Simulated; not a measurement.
# In2GaAs3: properties of a relaxed candidate, part 2 of 3

Aim: for this structure of In2GaAs3, see whether it has a gap, which orbitals make up the states near it and how charge is shared, tighten the relaxation and compute its phonons.

DFT PBE, scalar-relativistic, plane waves, PAW. The steps go on from the part before.

## Step 3: A stricter relaxation, on the response runs' mesh and smearing

Contents of input.yaml:

```yaml
crystal:
  lattice:
    - [4.2728116051, 0.0, 0.0]
    - [-2.1364058025, 3.7003633956, 0.0]
    - [0.0, 0.0, 10.4922308]
  atoms:
    - { symbol: In, position: [0.3333333333, 0.6666666667, 0.005332] }
    - { symbol: In, position: [0.6666666667, 0.3333333333, 0.660285] }
    - { symbol: Ga, position: [0.0, 0.0, 0.332726] }
    - { symbol: As, position: [0.3333333333, 0.6666666667, 0.751167] }
    - { symbol: As, position: [0.6666666667, 0.3333333333, 0.404862] }
    - { symbol: As, position: [0.0, 0.0, 0.095627] }
basis:
  ecutwfc: 420
kpoints:
  mp_grid: { grid: [12, 12, 4] }
hamiltonian:
  xc: pbe
scf:
  occupations: { method: fermi_dirac, width: 0.15 }
output:
  forces: true
  stress: true
  eigenvalues: true
relax:
  adjacent_minimum: "off"
  f_tol: 0.001
  max_steps: 60
  cell: { stress_tol: 0.01 }
```

Run with:

```sh
$ dft run input.yaml --threads 4 --pin off --max-ram 8192MiB --backend cpu --events-out ev --progress --plain --runs-dir out
```

What it wrote:

```text
Warning: RAYON_NUM_THREADS=4 ignored (pool sized by the plan → 4); use --threads N
band count auto-derived: 52 (N_el = 84.0; filled up to band 42; 51 by the electrons, moments and atoms)
Engine: dft, aarch64-unknown-linux-gnu
Pseudopotentials: kind: paw
Pseudopotential: In, paw, valence charge 13, recommended cutoff 420 eV (normal), In.paw
Pseudopotential: Ga, paw, valence charge 13, recommended cutoff 420 eV (normal), Ga.paw
Pseudopotential: As, paw, valence charge 15, recommended cutoff 420 eV (normal), As.paw
Functional definition: PBE
  parameter kappa = 0.804
  parameter beta = 0.06672455060314922
  exchange = pbe_x(kappa = kappa, mu = beta*pi^2/3)
  correlation = pbe_c(beta = beta)
Crystal: 6 atoms, lattice volume = 165.892 Å³
Basis set: ecut = 420 eV, 3245 PW (Γ), exchange–correlation on 60×60×144 points (8 copies of the dense FFT grid, shifted against one another)
Bands: 52, of which v1, the nominal top of the filled ones, is band 42 counted from 1 (41 counted from 0)
Symmetry: 6 space group operations
Space group: P3m1 (ITA 156), of the structure as read, at distance tolerance 5.5e-5 Å
k-points: 69 of 576 (time reversal used)
Non-local potential: In, projectors of the file, l = 0: 2, l = 1: 2, l = 2: 2, l = 3: 2
Non-local potential: Ga, projectors of the file, l = 0: 2, l = 1: 2, l = 2: 3, l = 3: 1
Non-local potential: As, projectors of the file, l = 0: 2, l = 1: 2, l = 2: 3, l = 3: 1
PAW form: soft (Blöchl's): semilocal exchange-correlation on the pseudo side does not see the compensation charge
PAW one-centre angular grid: In, 590 points (default); XC on 64 Gauss nodes
PAW one-centre angular grid: Ga, 590 points (default); XC on 64 Gauss nodes
PAW one-centre angular grid: As, 590 points (default); XC on 64 Gauss nodes
Initial density: superposition of atomic densities (neutral atoms: chi_scale 0, normalization atom), corrected by the library's trained network
Initial wavefunctions: pseudopotential atomic-orbital guess
Functional: x = pbe(κ = 0.804, μ = 0.2195149727645171), c = pbe(β = 0.06672455060314922)
SCF iter   1: F=—  HF=-29548.665311 eV  |F-HF|=—  |Δ(HF+E_count)|=         —  Δρ=2.39e-3  dr2=3.08e-2  ethr=1.77e-3  ⟨swp⟩=6.9  Hψ=13426  notcnv=0
preconditioner: auto → Kerker (q_TF=auto, 2.436 Å⁻¹)  [metal: Δε(μ)=0.287 eV  Ē_g=14.198 eV  σ=0.150 eV  W_gap=0.38  n_scr=38 (ndim 8)  ℏωp=21.2 eV  f_vac=0.117  D(μ)=0.15/eV (n_scr^D=0)]
SCF iter   2: F=—  HF=-29548.657518 eV  |F-HF|=—  |Δ(HF+E_count)|=   7.79e-3  Δρ=1.50e-3  dr2=1.45e-2  ethr=3.67e-5  ⟨swp⟩=2.3  Hψ=5827  notcnv=0
SCF iter   3: F=—  HF=-29548.655770 eV  |F-HF|=—  |Δ(HF+E_count)|=   1.75e-3  Δρ=8.92e-4  dr2=4.40e-3  ethr=1.72e-5  ⟨swp⟩=2.1  Hψ=5362  notcnv=0
SCF iter   4: F=—  HF=-29548.654942 eV  |F-HF|=—  |Δ(HF+E_count)|=   8.28e-4  Δρ=4.78e-4  dr2=1.90e-3  ethr=5.23e-6  ⟨swp⟩=2.0  Hψ=4047  notcnv=0
SCF iter   5: F=—  HF=-29548.654876 eV  |F-HF|=—  |Δ(HF+E_count)|=   6.57e-5  Δρ=2.58e-4  dr2=7.77e-4  ethr=2.27e-6  ⟨swp⟩=2.0  Hψ=3971  notcnv=0
SCF iter   6: F=—  HF=-29548.654850 eV  |F-HF|=—  |Δ(HF+E_count)|=   2.64e-5  Δρ=1.76e-4  dr2=1.41e-4  ethr=9.26e-7  ⟨swp⟩=2.0  Hψ=5423  notcnv=0
SCF iter   7: F=—  HF=-29548.654833 eV  |F-HF|=—  |Δ(HF+E_count)|=   1.68e-5  Δρ=8.71e-5  dr2=3.92e-5  ethr=1.68e-7  ⟨swp⟩=2.0  Hψ=6433  notcnv=0
SCF iter   8: F=—  HF=-29548.654835 eV  |F-HF|=—  |Δ(HF+E_count)|=   2.04e-6  Δρ=5.27e-5  dr2=1.10e-5  ethr=4.67e-8  ⟨swp⟩=2.0  Hψ=6471  notcnv=0
SCF iter   9: F=—  HF=-29548.654837 eV  |F-HF|=—  |Δ(HF+E_count)|=   1.86e-6  Δρ=2.09e-5  dr2=1.47e-6  ethr=1.31e-8  ⟨swp⟩=2.0  Hψ=6137  notcnv=0
SCF iter  10: F=—  HF=-29548.654838 eV  |F-HF|=—  |Δ(HF+E_count)|=   1.37e-6  Δρ=6.24e-6  dr2=1.32e-7  ethr=1.75e-9  ⟨swp⟩=2.0  Hψ=6171  notcnv=0
SCF iter  11: F=-29548.654838 eV  HF=-29548.654838 eV  |F-HF|=2.99e-8  |Δ(HF+E_count)|=   2.84e-8  Δρ=3.84e-6  dr2=4.41e-8  ethr=1.19e-10  ⟨swp⟩=6.2  Hψ=14349  notcnv=0
SCF 1 converged in 11 iterations: F = -29548.654838 eV  dr2 = 4.41e-8
relax step   1: F+E_penalty+E_count = -29548.65483798 eV  Δ(F+E_penalty+E_count) = +0.000e0 eV  max|allowed force component| = 2.609e-2 eV/Å  Δτ_max = 0.0000 Å  P = +0.031 GPa  Ω = 165.892 Å³  (11 SCF iters, dr2 threshold 1.00e-7 eV, accepted)
Crystal: 6 atoms, lattice volume = 166.023 Å³
Initial density: handed on by an earlier stage of this run
Initial wavefunctions: those handed on with the density
iter 1 solved again at ethr=1.81e-7 eV; its pass at ethr=3.10e-3 eV (dr2=1.52e-4 eV) is discarded
SCF iter   1: F=—  HF=-29548.654853 eV  |F-HF|=—  |Δ(HF+E_count)|=         —  Δρ=3.35e-4  dr2=1.54e-4  ethr=1.81e-7  ⟨swp⟩=3.3  Hψ=16571  notcnv=0
preconditioner: auto → Kerker (q_TF=auto, 2.435 Å⁻¹)  [metal: Δε(μ)=0.064 eV  Ē_g=14.179 eV  σ=0.150 eV  W_gap=0.11  n_scr=38 (ndim 8)  ℏωp=21.2 eV  f_vac=0.107  D(μ)=0.17/eV (n_scr^D=0)]
SCF iter   2: F=—  HF=-29548.654833 eV  |F-HF|=—  |Δ(HF+E_count)|=   1.97e-5  Δρ=1.78e-4  dr2=7.75e-5  ethr=1.81e-7  ⟨swp⟩=1.0  Hψ=3588  notcnv=0
SCF iter   3: F=—  HF=-29548.654825 eV  |F-HF|=—  |Δ(HF+E_count)|=   7.99e-6  Δρ=3.74e-5  dr2=2.41e-5  ethr=9.23e-8  ⟨swp⟩=2.3  Hψ=5570  notcnv=0
SCF iter   4: F=—  HF=-29548.654819 eV  |F-HF|=—  |Δ(HF+E_count)|=   6.35e-6  Δρ=3.04e-5  dr2=8.01e-6  ethr=2.87e-8  ⟨swp⟩=2.0  Hψ=4646  notcnv=0
SCF iter   5: F=—  HF=-29548.654817 eV  |F-HF|=—  |Δ(HF+E_count)|=   1.99e-6  Δρ=1.69e-5  dr2=3.05e-6  ethr=9.53e-9  ⟨swp⟩=2.0  Hψ=5156  notcnv=0
SCF iter   6: F=—  HF=-29548.654817 eV  |F-HF|=—  |Δ(HF+E_count)|=   3.12e-7  Δρ=8.78e-6  dr2=4.93e-7  ethr=3.63e-9  ⟨swp⟩=2.0  Hψ=5424  notcnv=0
SCF iter   7: F=—  HF=-29548.654817 eV  |F-HF|=—  |Δ(HF+E_count)|=   3.21e-9  Δρ=4.13e-6  dr2=1.11e-7  ethr=5.87e-10  ⟨swp⟩=2.0  Hψ=6110  notcnv=0
SCF iter   8: F=-29548.654816 eV  HF=-29548.654816 eV  |F-HF|=1.08e-9  |Δ(HF+E_count)|=   7.35e-9  Δρ=2.50e-6  dr2=3.68e-8  ethr=5.06e-11  ⟨swp⟩=4.1  Hψ=12512  notcnv=0
SCF 2 converged in 8 iterations: F = -29548.654816 eV  dr2 = 3.68e-8
relax step   2: F+E_penalty+E_count = -29548.65481650 eV  Δ(F+E_penalty+E_count) = +2.149e-5 eV  max|allowed force component| = 1.547e-2 eV/Å  Δτ_max = 0.0052 Å  P = -0.021 GPa  Ω = 166.023 Å³  energy of the carried Pulay correction = -2.592e-5 eV  (8 SCF iters, dr2 threshold 4.25e-8 eV, accepted)
Crystal: 6 atoms, lattice volume = 165.971 Å³
iter 1 solved again at ethr=4.47e-8 eV; its pass at ethr=3.10e-3 eV (dr2=3.76e-5 eV) is discarded
SCF iter   1: F=—  HF=-29548.654899 eV  |F-HF|=—  |Δ(HF+E_count)|=         —  Δρ=1.66e-4  dr2=3.84e-5  ethr=4.47e-8  ⟨swp⟩=2.2  Hψ=13524  notcnv=0
preconditioner: auto → Kerker (q_TF=auto, 2.436 Å⁻¹)  [metal: Δε(μ)=0.065 eV  Ē_g=14.180 eV  σ=0.150 eV  W_gap=0.11  n_scr=38 (ndim 8)  ℏωp=21.2 eV  f_vac=0.106  D(μ)=0.17/eV (n_scr^D=0)]
SCF iter   2: F=—  HF=-29548.654899 eV  |F-HF|=—  |Δ(HF+E_count)|=   2.14e-7  Δρ=8.76e-5  dr2=1.83e-5  ethr=4.47e-8  ⟨swp⟩=1.0  Hψ=3588  notcnv=0
SCF iter   3: F=—  HF=-29548.654895 eV  |F-HF|=—  |Δ(HF+E_count)|=   3.64e-6  Δρ=2.08e-5  dr2=5.86e-6  ethr=2.18e-8  ⟨swp⟩=2.4  Hψ=6474  notcnv=0
SCF iter   4: F=—  HF=-29548.654896 eV  |F-HF|=—  |Δ(HF+E_count)|=   1.06e-6  Δρ=1.48e-5  dr2=2.57e-6  ethr=6.98e-9  ⟨swp⟩=2.9  Hψ=6728  notcnv=0
SCF iter   5: F=—  HF=-29548.654896 eV  |F-HF|=—  |Δ(HF+E_count)|=   5.33e-7  Δρ=8.60e-6  dr2=9.08e-7  ethr=3.07e-9  ⟨swp⟩=2.0  Hψ=4171  notcnv=0
SCF iter   6: F=—  HF=-29548.654896 eV  |F-HF|=—  |Δ(HF+E_count)|=   6.97e-8  Δρ=4.97e-6  dr2=1.72e-7  ethr=1.08e-9  ⟨swp⟩=2.0  Hψ=5410  notcnv=0
SCF iter   7: F=—  HF=-29548.654896 eV  |F-HF|=—  |Δ(HF+E_count)|=   2.27e-8  Δρ=2.96e-6  dr2=5.27e-8  ethr=2.04e-10  ⟨swp⟩=2.0  Hψ=6155  notcnv=0
SCF iter   8: F=-29548.654896 eV  HF=-29548.654896 eV  |F-HF|=6.40e-10  |Δ(HF+E_count)|=  6.40e-10  Δρ=1.38e-6  dr2=1.13e-8  ethr=1.78e-11  ⟨swp⟩=3.0  Hψ=13639  notcnv=0
SCF 3 converged in 8 iterations: F = -29548.654896 eV  dr2 = 1.13e-8
relax step   3: F+E_penalty+E_count = -29548.65489551 eV  Δ(F+E_penalty+E_count) = -7.901e-5 eV  max|allowed force component| = 1.783e-3 eV/Å  Δτ_max = 0.0024 Å  P = +0.001 GPa  Ω = 165.971 Å³  energy of the carried Pulay correction = -1.557e-5 eV  (8 SCF iters, dr2 threshold 1.49e-8 eV, accepted)
Crystal: 6 atoms, lattice volume = 165.976 Å³
iter 1 solved again at ethr=6.46e-11 eV; its pass at ethr=3.10e-3 eV (dr2=5.42e-8 eV) is discarded
SCF iter   1: F=—  HF=-29548.654891 eV  |F-HF|=—  |Δ(HF+E_count)|=         —  Δρ=6.56e-6  dr2=6.21e-8  ethr=6.46e-11  ⟨swp⟩=2.9  Hψ=15098  notcnv=0
preconditioner: auto → Kerker (q_TF=auto, 2.436 Å⁻¹)  [metal: Δε(μ)=0.065 eV  Ē_g=14.180 eV  σ=0.150 eV  W_gap=0.11  n_scr=38 (ndim 8)  ℏωp=21.2 eV  f_vac=0.107  D(μ)=0.17/eV (n_scr^D=0)]
SCF iter   2: F=—  HF=-29548.654895 eV  |F-HF|=—  |Δ(HF+E_count)|=   3.61e-6  Δρ=3.75e-6  dr2=2.62e-8  ethr=6.46e-11  ⟨swp⟩=2.0  Hψ=5285  notcnv=0
SCF iter   3: F=—  HF=-29548.654895 eV  |F-HF|=—  |Δ(HF+E_count)|=  8.33e-10  Δρ=8.08e-7  dr2=3.96e-9  ethr=3.12e-11  ⟨swp⟩=2.0  Hψ=5414  notcnv=0
SCF iter   4: F=—  HF=-29548.654895 eV  |F-HF|=—  |Δ(HF+E_count)|=  9.68e-10  Δρ=4.08e-7  dr2=1.69e-9  ethr=4.71e-12  ⟨swp⟩=2.0  Hψ=5798  notcnv=0
SCF iter   5: F=—  HF=-29548.654895 eV  |F-HF|=—  |Δ(HF+E_count)|=  3.27e-11  Δρ=2.62e-7  dr2=7.46e-10  ethr=2.01e-12  ⟨swp⟩=2.0  Hψ=5978  notcnv=0
SCF iter   6: F=—  HF=-29548.654895 eV  |F-HF|=—  |Δ(HF+E_count)|=  3.64e-12  Δρ=1.73e-7  dr2=2.81e-10  ethr=1.00e-12  ⟨swp⟩=2.0  Hψ=5422  notcnv=0
SCF iter   7: F=-29548.654895 eV  HF=-29548.654895 eV  |F-HF|=9.82e-11  |Δ(HF+E_count)|=  4.00e-11  Δρ=8.12e-8  dr2=9.41e-11  ethr=1.00e-12  ⟨swp⟩=4.0  Hψ=11533  notcnv=0
SCF 4 converged in 7 iterations: F = -29548.654895 eV  dr2 = 9.41e-11
relax step   4: F+E_penalty+E_count = -29548.65489477 eV  Δ(F+E_penalty+E_count) = +7.334e-7 eV  max|allowed force component| = 4.164e-4 eV/Å  Δτ_max = 0.0001 Å  P = -0.001 GPa  Ω = 165.976 Å³  energy of the carried Pulay correction = -1.660e-5 eV  (7 SCF iters, dr2 threshold 1.99e-10 eV, accepted)
Initial wavefunctions: pseudopotential atomic-orbital guess (no wavefunctions were taken with the density)
iter 1 solved again at ethr=5.07e-7 eV; its pass at ethr=3.10e-3 eV (dr2=4.26e-4 eV) is discarded
SCF iter   1: F=—  HF=-29548.654756 eV  |F-HF|=—  |Δ(HF+E_count)|=         —  Δρ=5.24e-5  dr2=9.61e-8  ethr=5.07e-7  ⟨swp⟩=2.1  Hψ=20614  notcnv=0
eigensolver tolerance schedule: the retry pair's looser diagonalisation over-reported the residual by 4429.05 of it (diagonalisation noise at 2.62 of the residual, at the tolerance the schedule requests for it); recorded, not acted on — ethr = c·dr2/N_el stays at c = 1.0e-1
SCF iter   2: F=—  HF=-29548.654871 eV  |F-HF|=—  |Δ(HF+E_count)|=   1.16e-4  Δρ=2.65e-5  dr2=2.48e-8  ethr=1.14e-10  ⟨swp⟩=2.8  Hψ=6788  notcnv=0
SCF iter   3: F=—  HF=-29548.654909 eV  |F-HF|=—  |Δ(HF+E_count)|=   3.77e-5  Δρ=2.49e-6  dr2=1.55e-9  ethr=2.96e-11  ⟨swp⟩=2.0  Hψ=5476  notcnv=0
SCF iter   4: F=—  HF=-29548.654909 eV  |F-HF|=—  |Δ(HF+E_count)|=   2.48e-7  Δρ=3.26e-7  dr2=7.97e-11  ethr=1.85e-12  ⟨swp⟩=2.0  Hψ=5398  notcnv=0
SCF iter   5: F=—  HF=-29548.654909 eV  |F-HF|=—  |Δ(HF+E_count)|=   2.62e-9  Δρ=1.08e-7  dr2=3.39e-11  ethr=1.00e-12  ⟨swp⟩=1.0  Hψ=3588  notcnv=0
SCF iter   6: F=—  HF=-29548.654909 eV  |F-HF|=—  |Δ(HF+E_count)|=  2.55e-11  Δρ=3.29e-8  dr2=1.36e-11  ethr=1.00e-12  ⟨swp⟩=1.0  Hψ=3588  notcnv=0
SCF iter   7: F=—  HF=-29548.654909 eV  |F-HF|=—  |Δ(HF+E_count)|=  7.28e-12  Δρ=3.29e-8  dr2=3.71e-12  ethr=1.00e-12  ⟨swp⟩=1.0  Hψ=3588  notcnv=0
SCF iter   8: F=-29548.654909 eV  HF=-29548.654909 eV  |F-HF|=7.28e-12  |Δ(HF+E_count)|=  7.28e-12  Δρ=2.56e-8  dr2=1.46e-12  ethr=1.00e-12  ⟨swp⟩=4.5  Hψ=12728  notcnv=0
SCF 5 converged in 8 iterations: F = -29548.654909 eV  dr2 = 1.46e-12
relax step   5: F+E_penalty+E_count = -29548.65490945 eV  Δ(F+E_penalty+E_count) = -1.468e-5 eV  max|allowed force component| = 4.155e-4 eV/Å  Δτ_max = 0.0000 Å  P = -0.001 GPa  Ω = 165.976 Å³  stress off target by 1.31e-3 GPa  SCF on the basis re-selected at this cell (its energy is not comparable with the rows above)  (8 SCF iters)
basis re-selected at this cell: Δ(F+E_penalty+E_count) = -1.468e-5 eV, ΔP = -0.000 GPa vs the last step (what re-selecting the basis moved, of the pressure what is left beyond the Pulay correction that the steps carried, after the strain that the cell walked since its last selection, with what the two solves' SCF thresholds leave and, on support functions, any second-order correction that the steps lacked; it is no measure of the basis error at this ecutwfc). This SCF's stress stands 1.31e-3 GPa from its target on what of the cell is left free (relax.cell.stress_tol is 1.00e-2 GPa) and its largest allowed force component is 4.16e-4 eV/Å (relax.f_tol is 1.00e-3 eV/Å): within both
SCF converged after 8 iterations
Free energy (F): -29548.654909 eV
Harris-Foulkes:  -29548.654909 eV  (|F-HF|=7.28e-12)
Internal energy: -29548.638136 eV  (E = F + TS)
E sigma→0 (E₀):  -29548.646523 eV
Entropy (-TS):   -0.016774 eV (-2.796 meV/atom)
Fermi energy:    7.438598 eV
--- Per-component energies (eV) ---
  E_band       = -996.450211
  E_kinetic    = 908.577417
  E_local      = -10796.053667  (includes V_loc(G=0)·N_el)
  E_nonlocal   = -852.548729
  E_hartree    = 5279.877909
  E_xc         = -735.366608
  E_vxc        = -491.748845  (∫ρ·V_xc dr)
  E_paw        = -15805.758334  (= ΣΔE_a)
  E_vpaw       = -324.432143  (= ΣTr[D̂ρ^β])
  E_aug_tail   = -0.000033  (compensation charges beyond the density's cutoff)
  E_ewald      = -7547.366089
  E_smearing   = -0.016774  (= −TS)
  E_closure    = -0.000000  (closes the sum)
  Σ components = -29548.654909   (vs F -29548.654909, Δ=0.00e0)
--- Forces (eV/Å), atoms counted from 1 ---
  atom   1  In    -0.00000000    -0.00000000     0.00004805
  atom   2  In    -0.00000000    -0.00000000    -0.00040958
  atom   3  Ga    -0.00000000    -0.00000000    -0.00001050
  atom   4  As     0.00000000     0.00000000    -0.00007506
  atom   5  As     0.00000000     0.00000000     0.00041554
  atom   6  As     0.00000000     0.00000000     0.00003161
  max |Σ_I F_I| component: 7.32e-8 eV/Å
--- Stress (GPa, compression-positive) ---
       -0.000453      -0.000000      -0.000000
       -0.000000      -0.000453       0.000000
       -0.000000       0.000000      -0.001313
  P = ⅓ Tr σ = -0.0007 GPa (-0.007 kbar)
--- Band table (eV; the first three rows and the last of 69) ---
  k-point 0: bands = ["-28.0139", "-28.0139", "-28.0012", "-27.9998", "-27.9998", "-27.7855", "-27.7809", "-27.7809", "-27.7736", "-27.7736", "-27.7603", "-27.7546", "-27.7546", "-27.7445", "-27.7445", "-7.6475", "-7.6018", "-7.6018", "-7.5609", "-7.5609", "-7.2153", "-7.1535", "-7.1442", "-7.1442", "-7.1106", "-7.1106", "-7.0440", "-7.0440", "-7.0108", "-7.0108", "-4.6211", "-3.6974", "-3.6382", "2.2268", "2.4767", "6.1392", "6.1392", "6.5441", "6.5441", "6.5627", "7.0591", "7.1771", "7.1771", "7.8666", "8.5096", "10.8720", "10.8720", "10.9392", "11.6670", "11.6670", "12.0172", "12.0172"]
  k-point 1: bands = ["-28.0139", "-28.0139", "-28.0012", "-27.9998", "-27.9998", "-27.7855", "-27.7809", "-27.7809", "-27.7736", "-27.7736", "-27.7603", "-27.7546", "-27.7546", "-27.7444", "-27.7444", "-7.6475", "-7.6018", "-7.6018", "-7.5609", "-7.5609", "-7.2143", "-7.1546", "-7.1443", "-7.1443", "-7.1105", "-7.1105", "-7.0440", "-7.0440", "-7.0108", "-7.0108", "-4.5608", "-4.0149", "-3.3525", "1.6288", "3.3556", "5.6997", "6.1058", "6.1058", "6.6433", "6.6433", "7.0962", "7.0962", "7.4093", "8.1373", "8.5448", "10.9382", "10.9728", "10.9728", "11.6470", "11.6470", "11.9532", "11.9532"]
  k-point 2: bands = ["-28.0139", "-28.0139", "-28.0012", "-27.9998", "-27.9998", "-27.7855", "-27.7809", "-27.7809", "-27.7736", "-27.7736", "-27.7603", "-27.7546", "-27.7546", "-27.7444", "-27.7444", "-7.6476", "-7.6018", "-7.6018", "-7.5609", "-7.5609", "-7.2133", "-7.1557", "-7.1443", "-7.1443", "-7.1105", "-7.1105", "-7.0440", "-7.0440", "-7.0108", "-7.0108", "-4.4516", "-4.2277", "-3.2195", "1.3635", "4.3745", "4.6455", "6.0793", "6.0793", "6.7904", "6.7904", "6.9607", "6.9607", "7.4746", "8.4048", "8.5887", "11.0531", "11.0977", "11.0977", "11.6152", "11.6152", "11.7072", "11.8742"]
  k-point 68: bands = ["-28.0136", "-28.0135", "-28.0009", "-27.9999", "-27.9999", "-27.7852", "-27.7810", "-27.7809", "-27.7734", "-27.7733", "-27.7601", "-27.7548", "-27.7547", "-27.7442", "-27.7441", "-7.6439", "-7.6278", "-7.5885", "-7.5640", "-7.5623", "-7.2652", "-7.2523", "-7.1161", "-7.0944", "-7.0896", "-7.0828", "-7.0490", "-7.0479", "-7.0155", "-7.0137", "-2.9628", "-2.8530", "-2.6816", "1.0613", "1.6975", "1.7376", "3.9996", "4.1971", "4.2338", "5.0365", "5.1251", "5.1901", "10.2867", "10.3693", "10.3922", "11.1419", "11.2448", "11.4323", "12.2252", "12.8093", "12.8942", "13.6332"]
--- Relaxed structure (4 steps of the walk, 4 accepted, 1 SCFs on fresh bases) ---
  F+E_penalty+E_count = -29548.65490945 eV   max|allowed force component| = 4.155e-4 eV/Å   (the final SCF, on the basis selected at the relaxed cell)
  cell:  # Å, volume = 165.9758 Å³
    - [4.274121719753945, -2.8876375564157773e-11, 1.557966698038485e-20]
    - [-2.137060859851965, 3.701497988188188, -3.1159333960409505e-20]
    - [3.8257118930386437e-20, -6.626327373865106e-20, 10.491081245590413]
  atoms:
    - { symbol: In, position: [0.3333333333333333, 0.6666666666666666, 0.005362740793512539] }
    - { symbol: In, position: [0.6666666666666666, 0.3333333333333333, 0.6601168792146055] }
    - { symbol: Ga, position: [1.994409266601502e-31, -2.555813408431665e-20, 0.3330072458212111] }
    - { symbol: As, position: [0.3333333333333333, 0.6666666666666666, 0.7511368205987714] }
    - { symbol: As, position: [0.6666666666666666, 0.3333333333333333, 0.4046590397149739] }
    - { symbol: As, position: [6.320365334829911e-32, -8.11273638020614e-21, 0.09571627385692529] }
```

Wall time 1.8 min (4 threads of Arm Neoverse V1, shared host); peak memory 0.83 GiB.

Relaxation path:

| step | energy from step 1 (eV/cell) | largest force component (eV/Å) | pressure (GPa) | volume (Å³) |
| --- | --- | --- | --- | --- |
| 1 | 0.0000 | 0.0261 | 0.03 | 165.89 |
| 2 | 0.0000 | 0.0155 | -0.02 | 166.02 |
| 3 | -0.0001 | 0.0018 | 0.00 | 165.97 |
| 4 | -0.0001 | 0.0004 | 0.00 | 165.98 |
| 5 | -0.0001 | 0.0004 | 0.00 | 165.98 |

Step 1 is the start. Step 5 repeats the geometry before it on a plane-wave basis chosen anew for that cell, so its energy need not be comparable with the rows above.

|  | before | after | change |
| --- | --- | --- | --- |
| a (Å) | 4.273 | 4.274 | 0.0 % |
| b (Å) | 4.273 | 4.274 | 0.0 % |
| c (Å) | 10.492 | 10.491 | 0.0 % |
| volume (Å³/atom) | 27.65 | 27.66 | +0.1 % |
| shortest distance (Å) | 2.488 | 2.489 | +0.1 % |
| space group (0.01 Å) | P3m1 | P3m1 | same |

The run keeps the 6 symmetry operations of the start, so it could not have lowered the symmetry.

[end of part 2 of 3]
